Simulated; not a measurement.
**Hg4Pt: biaxial strain in the a-b plane**

Method: DFT PBE, scalar-relativistic, plane waves, PAW.

## (1) The starting structure

Symmetry: Im-3m, No. 229, cubic system. Conventional cell: a = 6.186 Å, b = 6.186 Å, c = 6.186 Å, α = 90.00°, β = 90.00°, γ = 90.00°. Around Hg (site symmetry -3m) lie 2 Pt at 2.68 Å. Around Pt (site symmetry m-3m) lie 8 Hg at 2.68 Å.

Structure file:

```
Hg Pt
1.0
    -3.09300    3.09300    3.09300
     3.09300   -3.09300    3.09300
     3.09300    3.09300   -3.09300
Hg Pt
4 1
Direct
  0.50000 0.50000 0.50000
  0.50000 0.00000 0.00000
  0.00000 0.00000 0.50000
  0.00000 0.50000 0.00000
  0.00000 0.00000 0.00000
```

Source of the structure: the Crystallography Open Database.

(A quick probe on a coarse mesh, which set the mesh and smearing, is not shown.)

## (3) The relaxation

Input file input.yaml:

```yaml
crystal:
  lattice:
    - [-3.093, 3.093, 3.093]
    - [3.093, -3.093, 3.093]
    - [3.093, 3.093, -3.093]
  atoms:
    - { symbol: Hg, position: [0.5, 0.5, 0.5] }
    - { symbol: Hg, position: [0.5, 0.0, 0.0] }
    - { symbol: Hg, position: [0.0, 0.0, 0.5] }
    - { symbol: Hg, position: [0.0, 0.5, 0.0] }
    - { symbol: Pt, position: [0.0, 0.0, 0.0] }
basis:
  ecutwfc: 420
kpoints:
  mp_grid: { grid: [8, 8, 8] }
hamiltonian:
  xc: pbe
scf:
  occupations: { method: gaussian, width: 0.1 }
output:
  forces: true
  stress: true
  eigenvalues: true
relax:
  adjacent_minimum: "off"
  f_tol: 0.005
  max_steps: 80
  cell: { stress_tol: 0.05 }
```

Q: Estimate wall time and peak memory on 1 thread of an x86-64 CPU, shared host.

About 26 s, with a peak of 0.55 GiB.
